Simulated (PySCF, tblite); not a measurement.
# C4H6F4Ge: geometry, infrared bands and NMR shifts

Wanted: the infrared bands and NMR shifts of C4H6F4Ge (`C/[C](=C\C(F)(F)F)[GeH2][F]`), by calculation.

Programs: tblite 0.8.0 and PySCF 2.14.0, with density-fitted response routines of our own. Each step states its level of theory. These are calculated values for one molecule in the gas phase, unless marked as measured. Atoms count from 0, in the outputs and in this text.

## (1) The starting structure

15 atoms, charge 0, multiplicity 1; geometry from: force field or distance geometry start.

Bonds of the start (Å): C0–C1 1.51, C1–C2 1.34, C2–C3 1.51, C3–F4 1.38, C3–F5 1.39, C3–F6 1.38, C1–Ge7 1.94, Ge7–F8 1.75, C0–H9 1.10, C0–H10 1.11, C0–H11 1.11, C2–H12 1.09, Ge7–H13 1.55, Ge7–H14 1.54.

## (2) Optimising the geometry with GFN2-xTB

What the job is given:

```
{"job": {"kind": "relax", "xc": "GFN2-xTB", "basis": "xTB"}, "charge": 0, "multiplicity": 1}
C      0.180700    -1.409100    -0.626200
C      0.351600    -0.029400    -0.044200
C     -0.667700     0.749800     0.327700
C     -2.126000     0.372900     0.173700
F     -2.924700     1.394700     0.649800
F     -2.397600    -0.768100     0.926000
F     -2.428800     0.133000    -1.149700
Ge     2.157500     0.633800     0.224800
F      2.417700     0.959300     1.925700
H      1.150700    -1.873800    -0.839900
H     -0.368800    -2.064800     0.087300
H     -0.398700    -1.345100    -1.575100
H     -0.467400     1.734000     0.754100
H      2.337200     1.934600    -0.596300
H      3.179900    -0.413900    -0.259400
```

Run with:

```
$ OMP_NUM_THREADS=1 python probes_run.py task.json out
```

The driver reads the jobs from task.json and runs them one after another.

The log of the run:

```text
step      E/eV     max force
  0    -884.10468    1.783
  1    -884.25774    1.022
  2    -884.34229    0.414
  3    -884.35535    0.393
  4    -884.37507    0.494
  5    -884.38422    0.379
  6    -884.39644    0.340
  7    -884.40412    0.260
  8    -884.40929    0.160
  9    -884.41204    0.118
 10    -884.41360    0.108
 11    -884.41473    0.100
 12    -884.41571    0.100
 13    -884.41663    0.105
 14    -884.41749    0.065
 15    -884.41821    0.058
 16    -884.41877    0.064
 17    -884.41923    0.089
 18    -884.41961    0.070
 19    -884.41987    0.036
 20    -884.42002    0.032
 21    -884.42016    0.043
 22    -884.42034    0.056
 23    -884.42057    0.048
 24    -884.42078    0.035
 25    -884.42097    0.031
 26    -884.42115    0.035
 27    -884.42136    0.040
 28    -884.42157    0.041
 29    -884.42174    0.035
 30    -884.42189    0.030
 31    -884.42205    0.029
 32    -884.42222    0.030
 33    -884.42236    0.026
 34    -884.42246    0.025
 35    -884.42255    0.027
 36    -884.42263    0.024
 37    -884.42270    0.022
 38    -884.42275    0.016
 39    -884.42278    0.015
 40    -884.42282    0.021
 41    -884.42288    0.028
 42    -884.42296    0.026
 43    -884.42302    0.019
 44    -884.42308    0.022
 45    -884.42314    0.026
 46    -884.42321    0.024
 47    -884.42327    0.018
 48    -884.42331    0.014
 49    -884.42334    0.014
 50    -884.42337    0.012
 51    -884.42339    0.013
 52    -884.42341    0.012
 53    -884.42343    0.015
 54    -884.42348    0.020
 55    -884.42354    0.025
 56    -884.42362    0.027
 57    -884.42370    0.024
 58    -884.42380    0.026
 59    -884.42391    0.035
 60    -884.42407    0.045
 61    -884.42426    0.044
 62    -884.42444    0.034
 63    -884.42461    0.036
 64    -884.42485    0.050
 65    -884.42521    0.082
 66    -884.42571    0.102
 67    -884.42633    0.091
 68    -884.42701    0.070
 69    -884.42725    0.083
 70    -884.42793    0.146
 71    -884.42877    0.088
 72    -884.42960    0.067
 73    -884.43048    0.210
 74    -884.43265    0.064
 75    -884.43394    0.063
 76    -884.42590    0.331
 77    -884.43507    0.056
 78    -884.43580    0.053
 79    -884.43347    0.225
 80    -884.43745    0.047
 81    -884.43812    0.051
 82    -884.43900    0.104
 83    -884.43962    0.061
 84    -884.44024    0.049
 85    -884.44108    0.073
 86    -884.44169    0.050
 87    -884.44220    0.042
 88    -884.44267    0.041
 89    -884.44298    0.056
 90    -884.44320    0.056
 91    -884.44364    0.045
 92    -884.44405    0.041
 93    -884.44449    0.050
 94    -884.44492    0.052
 95    -884.44542    0.046
 96    -884.44588    0.041
 97    -884.44624    0.041
 98    -884.44646    0.067
 99    -884.44699    0.063
100    -884.44769    0.060
101    -884.44931    0.060
102    -884.44988    0.048
103    -884.45080    0.066
104    -884.45153    0.073
105    -884.45225    0.107
106    -884.44720    0.272
107    -884.45320    0.061
108    -884.45364    0.053
109    -884.45337    0.137
110    -884.45467    0.041
111    -884.45502    0.047
112    -884.45529    0.090
113    -884.45582    0.040
114    -884.45606    0.032
115    -884.45648    0.023
116    -884.45656    0.025
117    -884.45665    0.025
118    -884.45680    0.025
119    -884.45692    0.028
120    -884.45704    0.028
121    -884.45721    0.028
122    -884.45736    0.022
123    -884.45745    0.021
124    -884.45752    0.022
125    -884.45760    0.027
126    -884.45770    0.030
127    -884.45787    0.032
128    -884.45805    0.035
129    -884.45824    0.037
130    -884.45845    0.039
131    -884.45872    0.045
132    -884.45898    0.037
133    -884.45919    0.037
134    -884.45938    0.032
135    -884.45955    0.035
136    -884.45968    0.031
137    -884.45980    0.020
138    -884.45988    0.021
139    -884.45995    0.021
140    -884.46004    0.023
141    -884.46013    0.020
142    -884.46019    0.019
143    -884.46024    0.016
144    -884.46028    0.013
145    -884.46033    0.017
146    -884.46041    0.019
147    -884.46050    0.018
148    -884.46059    0.020
149    -884.46066    0.021
150    -884.46073    0.025
151    -884.46083    0.023
152    -884.46096    0.028
153    -884.46108    0.027
154    -884.46121    0.030
155    -884.46139    0.041
156    -884.46167    0.041
157    -884.46227    0.053
158    -884.46280    0.058
159    -884.46312    0.045
160    -884.46322    0.092
161    -884.46354    0.021
162    -884.46364    0.020
163    -884.46382    0.028
164    -884.46388    0.017
165    -884.46391    0.016
166    -884.46395    0.014
167    -884.46399    0.014
168    -884.46402    0.017
169    -884.46405    0.016
170    -884.46407    0.021
171    -884.46411    0.019
172    -884.46415    0.021
173    -884.46421    0.018
174    -884.46426    0.018
175    -884.46429    0.014
176    -884.46431    0.014
177    -884.46433    0.007
```


Along the way: (not every step is listed)

```
step  energy from step 0 (eV)  largest force (eV/Å)
   0                   0.0000                1.7829
   1                  -0.1531                1.0219
   2                  -0.2376                0.4140
   3                  -0.2507                0.3929
   4                  -0.2704                0.4944
   5                  -0.2795                0.3787
   6                  -0.2918                0.3396
   7                  -0.2994                0.2599
   8                  -0.3046                0.1600
  24                  -0.3161                0.0352
  40                  -0.3181                0.0211
  56                  -0.3189                0.0273
  72                  -0.3249                0.0674
  88                  -0.3380                0.0415
 104                  -0.3469                0.0729
 120                  -0.3524                0.0283
 136                  -0.3550                0.0312
 152                  -0.3563                0.0281
 168                  -0.3593                0.0172
 172                  -0.3595                0.0212
 173                  -0.3595                0.0181
 174                  -0.3596                0.0176
 175                  -0.3596                0.0141
 176                  -0.3596                0.0136
 177                  -0.3596                0.0068
```

Close pairs (by a distance rule), those that changed most:

```
   bond  before (Å)  after (Å)  change (Å)
  C3–F5       1.393      1.346      -0.048
Ge7–H13       1.549      1.504      -0.045
  C3–F4       1.382      1.340      -0.042
Ge7–H14       1.542      1.505      -0.037
 C1–Ge7       1.943      1.978      +0.035
  C3–F6       1.379      1.349      -0.030
 C0–H10       1.114      1.086      -0.028
 C0–H11       1.114      1.092      -0.022
```

The end geometry stands in the next job.

## (3) Infrared spectrum with GFN2-xTB

What the job is given:

```
{"job": {"kind": "ir", "xc": "GFN2-xTB", "basis": "xTB"}, "charge": 0, "multiplicity": 1}
C      0.188742    -1.448688    -0.419009
C      0.303105    -0.003170    -0.089020
C     -0.709477     0.811347     0.186410
C     -2.149714     0.400584     0.187663
F     -2.953422     1.425475     0.502084
F     -2.426129    -0.582376     1.064050
F     -2.565396    -0.050543    -1.013542
Ge     2.143617     0.715824    -0.002707
F      2.851428    -0.089937     1.378100
H      0.762827    -2.020266     0.312713
H     -0.835770    -1.809301    -0.425916
H      0.638494    -1.632055    -1.396493
H     -0.555683     1.854488     0.424225
H      2.235222     2.169434     0.371687
H      3.067742     0.267174    -1.102156
```

The log of the run:

```text
mode    cm-1     km/mol
  1      29.3      4.90
  2      47.6      2.11
  3      72.4      2.61
  4     107.0      3.53
  5     119.1      1.68
  6     146.9      3.04
  7     179.1      8.11
  8     260.7      6.00
  9     324.0      4.96
 10     350.3     10.75
 11     428.1     13.18
 12     457.6     51.84
 13     476.8     71.16
 14     485.7    113.90
 15     532.0      0.40
 16     562.4     22.61
 17     582.4      8.22
 18     663.0     96.68
 19     700.9     31.49
 20     751.1    247.20
 21     777.9      2.79
 22     826.8     23.32
 23     990.5     47.79
 24    1019.7      6.53
 25    1031.2    341.65
 26    1044.4    170.92
 27    1134.6    107.00
 28    1180.9    203.25
 29    1289.2     25.91
 30    1390.2     23.11
 31    1446.5     15.65
 32    1457.6     11.94
 33    1682.3     23.08
 34    1919.3    197.83
 35    1991.0    480.31
 36    2978.3      8.05
 37    2993.1      5.26
 38    3057.1     10.88
 39    3064.7      4.63
```

The strongest bands and the atoms that carry them (share of the mass-weighted mode):

```
cm⁻¹  km/mol                                atoms
 486   113.9                    F8 52 %, Ge7 16 %
 751   247.2                   H13 48 %, H14 46 %
1031   341.6                     C3 70 %, F6 12 %
1044   170.9           C3 51 %, F4 15 %, H10 11 %
1135   107.0  C1 28 %, C3 21 %, H10 20 %, C0 15 %
1181   203.2                    C3 65 %, H12 16 %
1919   197.8                   H14 52 %, H13 47 %
1991   480.3                   H13 51 %, H14 47 %
```

## (4) Shielding tensors: PBE0/pcSseg-1

Same as in step 3 but for these lines:

```diff
@@ -1,2 +1,2 @@
-{"job": {"kind": "ir", "xc": "GFN2-xTB", "basis": "xTB"}, "charge": 0, "multiplicity": 1}
+{"job": {"kind": "nmr", "xc": "PBE0", "basis": "pcSseg-1"}, "charge": 0, "multiplicity": 1}
 C      0.188742    -1.448688    -0.419009
```

Method: GIAO PBE0/pcSseg-1 NMR shielding, non-relativistic, gas phase.

The log of the run:

```text
coarse grid: 64168 points
cycle   1  E = -2631.1094278015  dE =  5.293e-01  |g| = 1.358e+00  |ddm| = 3.607e+00
cycle   2  E = -2630.8156403237  dE =  2.938e-01  |g| = 1.945e+00  |ddm| = 1.765e+00
cycle   3  E = -2631.3331188812  dE = -5.175e-01  |g| = 2.403e-01  |ddm| = 1.203e+00
cycle   4  E = -2631.3411442817  dE = -8.025e-03  |g| = 8.116e-02  |ddm| = 1.939e-01
cycle   5  E = -2631.3420915095  dE = -9.472e-04  |g| = 1.574e-02  |ddm| = 5.606e-02
cycle   6  E = -2631.3421317548  dE = -4.025e-05  |g| = 5.424e-03  |ddm| = 1.508e-02
cycle   7  E = -2631.3421377950  dE = -6.040e-06  |g| = 2.034e-03  |ddm| = 5.401e-03
final grid: 136520 points
cycle   8  E = -2631.3421474529  dE =  1.638e-06  |g| = 3.477e-03  |ddm| = 4.008e-03
cycle   9  E = -2631.3421416035  dE =  5.849e-06  |g| = 6.176e-03  |ddm| = 6.751e-03
cycle  10  E = -2631.3421499863  dE = -8.383e-06  |g| = 3.004e-04  |ddm| = 4.499e-03
cycle  11  E = -2631.3421500050  dE = -1.877e-08  |g| = 4.286e-05  |ddm| = 2.645e-04
cycle  12  E = -2631.3421500053  dE = -3.120e-10  |g| = 6.108e-06  |ddm| = 2.951e-05
converged SCF energy = -2631.3421500053

GIAO shielding tensors (ppm)
atom      isotropic    diamagn.    paramagn.     s11        s22        s33       span
  0 C      164.912     247.517     -82.605    147.990    165.896    180.850     32.860
  1 C       24.018     265.741    -241.723    -80.293    -13.663    166.010    246.303
  2 C       48.930     255.036    -206.106    -53.465     75.196    125.059    178.524
  3 C       55.906     242.856    -186.950     48.939     54.638     64.141     15.202
  4 F      250.468     470.621    -220.153    180.797    223.947    346.660    165.863
  5 F      239.689     475.316    -235.627    164.952    225.583    328.531    163.579
  6 F      238.921     475.139    -236.218    164.421    220.407    331.934    167.513
  7 Ge    1305.863    2753.550   -1447.687   1249.979   1264.226   1403.384    153.406
  8 F      419.970     475.556     -55.586    384.463    405.274    470.174     85.712
  9 H       29.154      29.505      -0.351     24.509     28.547     34.406      9.897
 10 H       28.722      30.609      -1.887     23.261     29.592     33.313     10.052
 11 H       29.556      29.541       0.015     25.234     28.071     35.362     10.128
 12 H       25.470      32.565      -7.096     21.863     23.992     30.554      8.691
 13 H       26.233      27.836      -1.603     20.067     21.661     36.971     16.904
 14 H       26.041      27.556      -1.515     20.097     21.224     36.802     16.705
```

Run time: 47 s. Hardware: 1 thread of Arm Neoverse V1, shared host; peak memory 0.86 GiB.

Shifts follow as δ = σ(reference) − σ, with reference shieldings (ppm) from runs at the same level and on the same kind of geometry: 1H TMS 31.72, 13C TMS 186.9, 19F CFCl3 170.9, 73Ge GeMe4 1331. The references are single molecules in the gas phase, so shifts against H2O, NH3, PH3, H3PO4 or CFCl3 are not on the usual liquid scales and can be off by tens of ppm. Atoms listed in one row are averaged.

```
       atoms                             environment  σ (ppm)  δ (ppm)
          C1         fully substituted alkene carbon     24.0    162.9
          C2                               alkene CH     48.9    138.0
          C3                              CF3 carbon     55.9    131.0
          C0                   allylic methyl carbon    164.9     22.0
         H12                hydrogen on an alkene CH    25.47     6.25
    H13, H14  hydrogen on a germanium bonded to C, F    26.14     5.58
H9, H10, H11    hydrogen on an allylic methyl carbon    29.14     2.57
  F4, F5, F6                 fluorine of a CF3 group    243.0    -72.1
          F8                   fluorine bonded to Ge    420.0   -249.0
         Ge7           germanium bonded to C, F, 2 H     1306       25
```

Charges from the same density, by scheme (e):

```
     atoms  Mulliken    IAO  Hirshfeld  ESP fit
        C0     -0.17  -0.43      -0.12    -0.42
        C1     -0.58  -0.18      -0.05     0.06
        C2     -0.16  -0.22      -0.09    -0.36
        C3      0.83   0.80       0.26     0.67
F4, F5, F6     -0.27  -0.28      -0.09    -0.21
       Ge7      0.86   0.95       0.45     0.45
        F8     -0.50  -0.54      -0.26    -0.32
```

Mayer bond orders: C0–C1 1.07, C1–C2 1.79, C2–C3 1.03, C3–F4 0.98, C3–F5 0.99, C3–F6 0.99, C1–Ge7 0.81, Ge7–F8 0.80.

## (5) Outcome

| quantity | value |
| --- | --- |
| strongest single infrared mode (GFN2-xTB) | 1991 cm⁻¹, 480 km/mol |
| zero-point energy (GFN2-xTB) | 55.1 kcal/mol |
| 13C shifts against TMS (PBE0/pcSseg-1) | 162.9, 138.0, 131.0, 22.0 ppm |
| 1H shifts against TMS (PBE0/pcSseg-1, means over atoms taken as alike) | 6.25, 5.58, 2.57 ppm |
| 19F shifts against CFCl3 (PBE0/pcSseg-1, means over atoms taken as alike) | -72.1, -249.0 ppm |
| 73Ge shifts against GeMe4 (PBE0/pcSseg-1) | 25 ppm |

The optimisation took 177 steps and gained 0.360 eV; among the close pairs (by a distance rule), C3–F5 changed most, from 1.393 to 1.346 Å. All 39 modes are real, so the xTB geometry is a minimum. The strongest single mode, at 1991 cm⁻¹, moves mainly H13 and H14. Unscaled tight-binding wavenumbers are off by several per cent, some by more. Its intensities can rank the bands wrongly. H12 (hydrogen on an alkene CH) lies farthest downfield among hydrogen, at 6.25 ppm; attached to an sp2 carbon and in the plane of the double bond. At PBE0/pcSseg-1: The largest span, 246 ppm, is at C1, where the paramagnetic term is -242 ppm. Spin-orbit coupling is left out, which matters for shieldings and couplings at and beside the heavy atoms.
